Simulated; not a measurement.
# Be2ZnSe3: further runs on a relaxed guess

This session takes a relaxed cell of Be2ZnSe3 and sets out to see how the gap depends on the level of theory.

Method: DFT PBE, scalar-relativistic, plane waves, PAW, unless a step names another level.

1 further run of the same task is left out (set aside as unsound or not needed). Runs told in other sessions of the task aren't counted.

### Step 1. Starting point

Symmetry: P3m1, No. 156, trigonal system. The conventional cell has a = 3.790 Å, b = 3.790 Å, c = 9.341 Å, α = 90.00°, β = 90.00°, γ = 120.00°. Be (site symmetry 3m) is surrounded by 4 Se at 2.23 to 2.30 Å. Be (site symmetry 3m) has 4 Se at 2.24 to 2.30 Å in its first shell of neighbours. Around Zn (site symmetry 3m) lie 4 Se at 2.41 to 2.46 Å. Se (site symmetry 3m) has 1 Be at 2.23 Å and 3 Zn at 2.41 Å in its first shell of neighbours. Se (site symmetry 3m) is surrounded by 3 Be at 2.30 Å and 1 Zn at 2.46 Å. Se (site symmetry 3m) is surrounded by 4 Be at 2.24 to 2.30 Å.

Structure file:

```cif
data_structure
_symmetry_space_group_name_H-M 'P 1'
_symmetry_Int_Tables_number 1
_cell_length_a 3.7900
_cell_length_b 3.7900
_cell_length_c 9.3407
_cell_angle_alpha 90.000
_cell_angle_beta 90.000
_cell_angle_gamma 120.000
_cell_volume 116.19
loop_
_atom_site_label
_atom_site_type_symbol
_atom_site_fract_x
_atom_site_fract_y
_atom_site_fract_z
_atom_site_occupancy
Be1 Be 0.00000 0.00000 0.00844 1
Be2 Be 0.66667 0.33333 0.32424 1
Zn1 Zn 0.33333 0.66667 0.66311 1
Se1 Se 0.00000 0.00000 0.77004 1
Se2 Se 0.33333 0.66667 0.39983 1
Se3 Se 0.66667 0.33333 0.08433 1
```

It is the end of an earlier relaxation with the same method, from a generated guess; it is a trial structure. At a tolerance of 0.02 Å it has space group P3m1 (No. 156); it has 19.37 Å³/atom, an uncorrected energy of -0.73 eV/atom over the elements and, on its mesh, gap 2.37 eV.

### Step 2. Level of theory: r2SCAN

Contents of input.yaml:

```yaml
crystal:
  lattice:
    - [3.7899660873, 2.89e-08, 0.0]
    - [-1.8949830686, 3.2822068966, 0.0]
    - [0.0, 0.0, 9.3406561]
  atoms:
    - { symbol: Be, position: [0.0, 0.0, 0.008444] }
    - { symbol: Be, position: [0.6666666667, 0.3333333333, 0.324237] }
    - { symbol: Zn, position: [0.3333333333, 0.6666666667, 0.663109] }
    - { symbol: Se, position: [0.0, 0.0, 0.770045] }
    - { symbol: Se, position: [0.3333333333, 0.6666666667, 0.399832] }
    - { symbol: Se, position: [0.6666666667, 0.3333333333, 0.084333] }
basis:
  ecutwfc: 500
kpoints:
  mp_grid: { grid: [12, 12, 4] }
  band_path:
    path:
      - [[0.0, 0.0, 0.0], [0.5, 0.0, 0.0], [0.33333333, 0.33333333, 0.0], [0.0, 0.0, 0.0], [0.0, 0.0, 0.5], [0.5, 0.0, 0.5], [0.33333333, 0.33333333, 0.5], [0.0, 0.0, 0.5]]
      - [[0.5, 0.0, 0.5], [0.5, 0.0, 0.0]]
      - [[0.33333333, 0.33333333, 0.5], [0.33333333, 0.33333333, 0.0]]
    npoints: 14
hamiltonian:
  xc: r2scan
scf:
  occupations: { method: gaussian, width: 0.02 }
  n_extra_bands: 15
output:
  forces: true
  stress: true
  eigenvalues: true
  populations: true
  dos: { projected: true, de: 0.02, nscf_kmesh: { grid: [18, 18, 6] } }
  bader: true
  write_density: true
  write_potential: true
  elf: true
  volumetric_format: npy
```

Launch:

```
dft run input.yaml --threads 4 --pin off --max-ram 8192MiB --backend cpu --events-out ev --progress --plain --runs-dir out
```

What it wrote:

```text
Warning: RAYON_NUM_THREADS=4 ignored (pool sized by the plan → 4); use --threads N
scf.n_extra_bands = 15 over 32 filled bands (N_el = 64.0): the run solves 47 bands
Engine: dft, aarch64-unknown-linux-gnu
Pseudopotentials: kind: paw
Pseudopotential: Be, paw, valence charge 2, recommended cutoff 500 eV (meta_gga), Be.paw
Pseudopotential: Zn, paw, valence charge 12, recommended cutoff 500 eV (meta_gga), Zn.paw
Pseudopotential: Se, paw, valence charge 16, recommended cutoff 500 eV (meta_gga), Se.paw
Functional definition: r2SCAN
  parameter k0 = 0.174
  parameter k1 = 0.065
  parameter a1 = 4.9479
  exchange = r2scan_x(k0 = k0, k1 = k1, a1 = a1)
  correlation = r2scan_c
Crystal: 6 atoms, lattice volume = 116.193 Å³
Basis set: ecut = 500 eV, 2891 PW (Γ), exchange–correlation on 120×120×288 points (64 copies of the dense FFT grid, shifted against one another)
Bands: 47, of which v1, the nominal top of the filled ones, is band 32 counted from 1 (31 counted from 0)
Symmetry: 6 space group operations
Space group: P3m1 (ITA 156), of the structure as read, at distance tolerance 4.9e-5 Å
k-points: 69 of 576 (time reversal used)
Non-local potential: Be, projectors of the file, l = 0: 2, l = 1: 2, l = 2: 1
Non-local potential: Zn, projectors of the file, l = 0: 2, l = 1: 2, l = 2: 3, l = 3: 1
Non-local potential: Se, projectors of the file, l = 0: 2, l = 1: 2, l = 2: 3, l = 3: 1
PAW form: soft (Blöchl's): semilocal exchange-correlation on the pseudo side does not see the compensation charge
PAW frozen core: Be, regenerated for the run's functional (the file was generated under x = pbe(κ = 0.804, μ = 0.2195149727645171), c = pbe(β = 0.06672455060314922))
PAW frozen core: Zn, regenerated for the run's functional (the file was generated under x = pbe(κ = 0.804, μ = 0.2195149727645171), c = pbe(β = 0.06672455060314922))
PAW frozen core: Se, regenerated for the run's functional (the file was generated under x = pbe(κ = 0.804, μ = 0.2195149727645171), c = pbe(β = 0.06672455060314922))
PAW one-centre angular grid: Be, 302 points (default); XC on 255 of its mesh's 2635 points in the sphere
PAW one-centre angular grid: Zn, 590 points (default); XC on 261 of its mesh's 2673 points in the sphere
PAW one-centre angular grid: Se, 590 points (default); XC on 160 Gauss nodes
Initial density: superposition of atomic densities (neutral atoms: chi_scale 0, normalization atom), corrected by the library's trained network
Initial wavefunctions: pseudopotential atomic-orbital guess
Functional: x = r2scan, c = r2scan; τ floored in thin density (d = 2e-4 eV/Å³)
SCF iter   1: F=—  HF=-19951.849923 eV  |F-HF|=—  |Δ(HF+E_count)|=         —  Δρ=1.00e-2  dr2=8.63e-2  dr2_τ=4.56e-2  ethr=1.77e-3  ⟨swp⟩=7.6  Hψ=14607  notcnv=0  defer=192
preconditioner: auto → Resta (q_TF=auto, 2.470 Å⁻¹)  ε∞=3.2  [insulator: Δε(μ)=2.819 eV  Ē_g=13.694 eV  σ=0.020 eV  W_gap=1.00  n_scr=36 (ndim 8)  ℏωp=20.1 eV  f_vac=0.037  D(μ)=0.00/eV (n_scr^D=0)  ε∞_Penn≈3.2]
SCF iter   2: F=—  HF=-19951.942018 eV  |F-HF|=—  |Δ(HF+E_count)|=   9.21e-2  Δρ=2.64e-3  dr2=1.05e-2  dr2_τ=3.92e-4  ethr=1.35e-4  ⟨swp⟩=2.1  Hψ=5443  notcnv=0  defer=573
SCF iter   3: F=—  HF=-19951.940648 eV  |F-HF|=—  |Δ(HF+E_count)|=   1.37e-3  Δρ=2.52e-3  dr2=5.31e-3  dr2_τ=5.47e-5  ethr=1.65e-5  ⟨swp⟩=2.0  Hψ=4098  notcnv=0  defer=573
SCF iter   4: F=—  HF=-19951.940220 eV  |F-HF|=—  |Δ(HF+E_count)|=   4.28e-4  Δρ=4.15e-4  dr2=1.47e-4  dr2_τ=9.56e-6  ethr=8.30e-6  ⟨swp⟩=2.0  Hψ=4152  notcnv=0  defer=573
SCF iter   5: F=—  HF=-19951.940258 eV  |F-HF|=—  |Δ(HF+E_count)|=   3.77e-5  Δρ=2.03e-4  dr2=2.73e-5  dr2_τ=1.31e-6  ethr=2.30e-7  ⟨swp⟩=2.0  Hψ=4914  notcnv=0  defer=573
SCF iter   6: F=—  HF=-19951.940276 eV  |F-HF|=—  |Δ(HF+E_count)|=   1.89e-5  Δρ=3.81e-5  dr2=2.53e-6  dr2_τ=3.96e-8  ethr=4.27e-8  ⟨swp⟩=2.0  Hψ=3645  notcnv=0  defer=573
SCF iter   7: F=—  HF=-19951.940278 eV  |F-HF|=—  |Δ(HF+E_count)|=   1.26e-6  Δρ=9.05e-6  dr2=1.52e-7  dr2_τ=2.54e-9  ethr=3.95e-9  ⟨swp⟩=2.0  Hψ=4878  notcnv=0  defer=573
SCF iter   8: F=-19951.940278 eV  HF=-19951.940278 eV  |F-HF|=5.11e-9  |Δ(HF+E_count)|=   8.31e-8  Δρ=3.27e-6  dr2=1.39e-8  dr2_τ=3.56e-10  ethr=1.56e-10  ⟨swp⟩=13.6  Hψ=23527  notcnv=0
SCF 1 converged in 8 iterations: F = -19951.940278 eV  dr2 = 1.39e-8
NSCF: frozen V_eff on 129 k-points
NSCF: frozen V_eff on 202 k-points
SCF converged after 8 iterations
Free energy (F): -19951.940278 eV
Harris-Foulkes:  -19951.940278 eV  (|F-HF|=5.11e-9)
Internal energy: -19951.940278 eV  (E = F + TS)
E sigma→0 (E₀):  -19951.940278 eV
Fermi energy:    8.080709 eV
--- Per-component energies (eV) ---
  E_band       = -1204.150110
  E_kinetic    = 525.788861
  E_local      = -9836.697974  (includes V_loc(G=0)·N_el)
  E_nonlocal   = -1161.406828
  E_hartree    = 4726.671072
  E_xc         = -456.632716
  E_vxc        = -415.110738  (∫ρ·V_xc dr)
  E_paw        = -7745.762779  (= ΣΔE_a)
  E_vpaw       = 209.810960  (= ΣTr[D̂ρ^β])
  E_aug_tail   = -0.000680  (compensation charges beyond the density's cutoff)
  E_vtau       = 20.125007  (kinetic-family band-sum trace: ∫τ·v_τ [+ j·A + Jᵃ·Aᵃ] dr)
  E_ewald      = -5998.398252
  E_core_change = -5.500984  (= ΣΔE_core)
  E_smearing   = -0.000000  (= −TS)
  E_closure    = -0.000000  (closes the sum)
  Σ components = -19951.940278   (vs F -19951.940278, Δ=0.00e0)
--- Forces (eV/Å), atoms counted from 1 ---
  atom   1  Be     0.00000000    -0.00000000    -0.01880964
  atom   2  Be     0.00000000     0.00000000    -0.01357012
  atom   3  Zn     0.00000000     0.00000000     0.04256832
  atom   4  Se    -0.00000000     0.00000000    -0.16792514
  atom   5  Se     0.00000000    -0.00000000     0.13979136
  atom   6  Se    -0.00000000    -0.00000000     0.01800377
  max |Σ_I F_I| component: 5.85e-5 eV/Å
--- Stress (GPa, compression-positive) ---
       -1.274229      -0.000000       0.000000
       -0.000000      -1.274229      -0.000000
        0.000000      -0.000000      -1.432301
  P = ⅓ Tr σ = -1.3269 GPa (-13.269 kbar)
--- Band table (eV; the first three rows and the last of 69) ---
  k-point 0: bands = ["-41.2058", "-41.1991", "-41.1991", "-41.1908", "-41.1908", "-41.1132", "-41.1132", "-41.1076", "-41.1030", "-41.1030", "-40.9188", "-40.9121", "-40.9121", "-40.8989", "-40.8989", "-7.6011", "-6.8904", "-6.6641", "-0.1389", "-0.1193", "-0.1193", "0.2333", "0.2333", "1.7701", "2.0943", "5.1880", "5.1880", "5.6248", "5.6248", "6.2473", "6.6820", "6.6820", "9.8263", "10.6352", "10.7557", "11.9219", "11.9219", "12.2091", "12.5703", "12.5703", "14.0536", "14.0536", "15.1857", "16.2392", "18.1901", "18.5029", "18.5029"]
  k-point 1: bands = ["-41.2058", "-41.1991", "-41.1991", "-41.1908", "-41.1908", "-41.1132", "-41.1132", "-41.1076", "-41.1030", "-41.1030", "-40.9188", "-40.9121", "-40.9121", "-40.8989", "-40.8989", "-7.5461", "-7.0869", "-6.5123", "-0.1193", "-0.1193", "-0.0998", "0.2332", "0.2332", "1.1078", "3.0619", "5.1600", "5.1600", "5.6158", "5.6835", "5.6835", "6.6406", "6.6406", "10.2716", "10.6118", "10.8083", "12.0183", "12.0183", "12.2676", "12.5265", "12.5265", "14.0212", "14.0212", "14.4973", "16.4473", "17.9175", "17.9175", "18.3857"]
  k-point 2: bands = ["-41.2058", "-41.1991", "-41.1991", "-41.1908", "-41.1908", "-41.1132", "-41.1132", "-41.1076", "-41.1030", "-41.1030", "-40.9188", "-40.9121", "-40.9121", "-40.8989", "-40.8989", "-7.4437", "-7.2683", "-6.4231", "-0.1193", "-0.1193", "-0.0447", "0.2332", "0.2332", "0.7838", "4.2104", "4.5042", "5.1364", "5.1364", "5.7414", "5.7414", "6.5957", "6.5957", "10.5329", "10.7236", "10.8720", "12.1434", "12.1434", "12.4304", "12.4577", "12.4577", "13.8392", "13.9809", "13.9809", "16.5211", "17.8733", "17.8733", "18.0591"]
  k-point 68: bands = ["-41.2053", "-41.1991", "-41.1991", "-41.1903", "-41.1903", "-41.1127", "-41.1126", "-41.1071", "-41.1031", "-41.1031", "-40.9184", "-40.9123", "-40.9122", "-40.8985", "-40.8985", "-6.1865", "-6.1584", "-6.1561", "-0.0868", "0.1340", "0.1404", "0.2110", "0.3881", "1.4857", "1.6616", "1.6956", "2.9217", "3.0013", "3.5561", "4.1062", "4.1775", "4.2650", "11.7254", "12.1201", "12.3205", "12.6823", "12.7412", "12.9286", "14.7553", "14.9292", "15.1468", "15.4267", "15.4657", "16.5399", "17.3442", "17.3442", "18.0731"]
--- Löwdin populations: 6 sites ---
  site symbol       q [e]
     0     Be      0.6063
     1     Be      0.6095
     2     Zn     10.7228
     3     Se     17.1129
     4     Se     17.0795
     5     Se     17.0813
  spilling = 0.012307 (of n_electrons = 64.000000)
--- Bader charges: 6 sites ---
  site symbol  charge [e]  shift [e]
     0     Be      1.6346     0.0000
     1     Be      1.6337     0.0000
     2     Zn      0.8175     0.0021
     3     Se     -1.0391     0.0019
     4     Se     -1.4189     0.0002
     5     Se     -1.6277     0.0000
  estimated error of the sums over rays = 3.0e-4 e
```

Run time: 96 s. Hardware: 4 threads of Arm Neoverse V1, shared host; peak memory 1.3 GiB.

Site by site:

| atom | Löwdin electrons | Bader charge (e) | Bader volume (Å³) |
| --- | --- | --- | --- |
| Be1 | 0.61 | +1.63 | 2.5 |
| Be2 | 0.61 | +1.63 | 2.5 |
| Zn3 | 10.72 | +0.82 | 14.0 |
| Se4 | 17.11 | -1.04 | 29.1 |
| Se5 | 17.08 | -1.42 | 33.8 |
| Se6 | 17.08 | -1.63 | 34.2 |

The Löwdin counts miss 0.79 of the 64 electrons, which the atomic orbitals do not span, so they are no charges.

From bands.tsv, the levels nearest the gap at the path's corners, in eV from the valence-band top:

```
point  band 29  band 30  band 31  band 32  band 33  band 34  band 35  band 36
    Γ    -1.06    -0.43     0.00     0.00     3.15     3.95     4.07     5.24
    M    -2.54    -2.35    -1.99    -1.27     2.80     3.93     4.45     4.68
    K    -3.69    -2.23    -1.97    -1.93     3.78     4.25     4.30     7.63
    Γ    -1.06    -0.43     0.00     0.00     3.15     3.95     4.07     5.24
    A    -0.94    -0.94    -0.09    -0.09     3.85     4.04     4.19     5.46
    L    -2.80    -2.29    -1.36    -1.05     3.38     3.60     3.92     5.04
    H    -3.13    -2.58    -2.50    -2.42     5.04     5.44     5.64     6.00
    A    -0.94    -0.94    -0.09    -0.09     3.85     4.04     4.19     5.46
    L    -2.80    -2.29    -1.36    -1.05     3.38     3.60     3.92     5.04
    M    -2.54    -2.35    -1.99    -1.27     2.80     3.93     4.45     4.68
    H    -3.13    -2.58    -2.50    -2.42     5.04     5.44     5.64     6.00
    K    -3.69    -2.23    -1.97    -1.93     3.78     4.25     4.30     7.63
```

Highest filled and lowest empty level along the path:

```
distance (1/Å)  highest filled (eV)  lowest empty (eV)
          0.00                 0.00               3.15
          0.27                -0.29               3.86
          0.55                -0.83               3.73
          0.82                -1.22               2.94
          1.04                -1.32               2.87
          1.19                -1.57               3.24
          1.35                -1.76               3.61
          1.51                -1.93               3.78
          1.83                -1.23               4.03
          2.14                -0.55               4.35
          2.46                -0.10               3.50
          2.66                 0.00               3.19
          2.76                -0.03               3.50
          2.86                -0.07               3.80
          2.95                -0.09               3.85
          3.22                -0.25               4.05
          3.50                -0.68               3.56
          3.77                -1.01               3.40
          3.99                -1.16               3.50
          4.15                -1.56               4.22
          4.30                -1.96               4.76
          4.46                -2.42               5.04
          4.78                -1.85               4.25
          5.09                -0.95               3.99
          5.41                -0.16               4.10
          5.59                -1.06               3.37
          5.69                -1.10               3.18
          5.78                -1.20               2.94
          5.88                -1.27               2.80
          5.95                -2.39               4.91
          6.05                -2.21               4.37
          6.14                -2.01               3.94
          6.24                -1.93               3.78
```

Counts of states by energy window (eV from the valence-band top), total and by projection:

```
from  to  total  Be 2s  Zn 3d  Se 4p
  -6  -5   2.22   0.24   0.09   1.61
  -5  -4   2.78   0.33   0.15   1.95
  -4  -3   3.31   0.10   0.09   2.84
  -3  -2   4.64   0.06   0.10   4.14
  -2  -1   3.87   0.02   0.10   3.50
  -1   0   1.18   0.00   0.05   1.07
   0   1   0.00   0.00   0.00   0.00
   1   2   0.00   0.00   0.00   0.00
   2   3   0.03   0.00   0.00   0.00
   3   4   1.45   0.10   0.00   0.13
   4   5   3.90   0.52   0.00   0.45
   5   6   3.31   0.44   0.00   0.31
   6   7   4.59   0.45   0.00   0.36
   7   8   3.91   0.37   0.00   0.30
```

Below -6 eV lie 46 or so more states.

Density in a lattice plane of the grid's cell (edges 3.79 and 9.34 Å, at 0.000 of the third edge), which holds Be and Se.

Ten even steps from '0' (0.02 e/Å³) to '9' (31.48 e/Å³):
```
0000000000
0000000000
0000000000
7200000002
9300000003
0000000000
0000000000
0000000000
0000000000
0000000000
0000000000
0000000000
0000000000
0000000000
0000000000
0000000000
0000000000
0000000000
0000000000
0000000000
```
Columns run along the first of these edges and rows up along the second, over one cell in 10 and 20 even steps from the bottom left corner. Atoms in the plane (fractional): Be at (0.00, 0.01), Se at (0.00, 0.77).

ELF in the same plane.

Ten even steps from '0' (0.00) to '9' (0.90):
```
4422222224
9962000269
9986101689
2587313785
1588414885
7886212688
7763111367
2211111112
0001222100
0003565300
0025787520
0037999730
0037999730
0014777410
0001121100
0001232100
0135666531
1267777762
0178888871
0046777640
```
Columns run along the first of these edges and rows up along the second, over one cell in 10 and 20 even steps from the bottom left corner. Atoms in the plane (fractional): Be at (0.00, 0.01), Se at (0.00, 0.77).

Both are smooth fields of the valence electrons: close to the nuclei they are not physical.

The highest ELF values outside the cores: 0.91 on the Be–Se line, 1.1 Å from Be; 0.83 on the Se–Zn line, 0.9 Å from Se.

(Continued in part 2 of 2.)
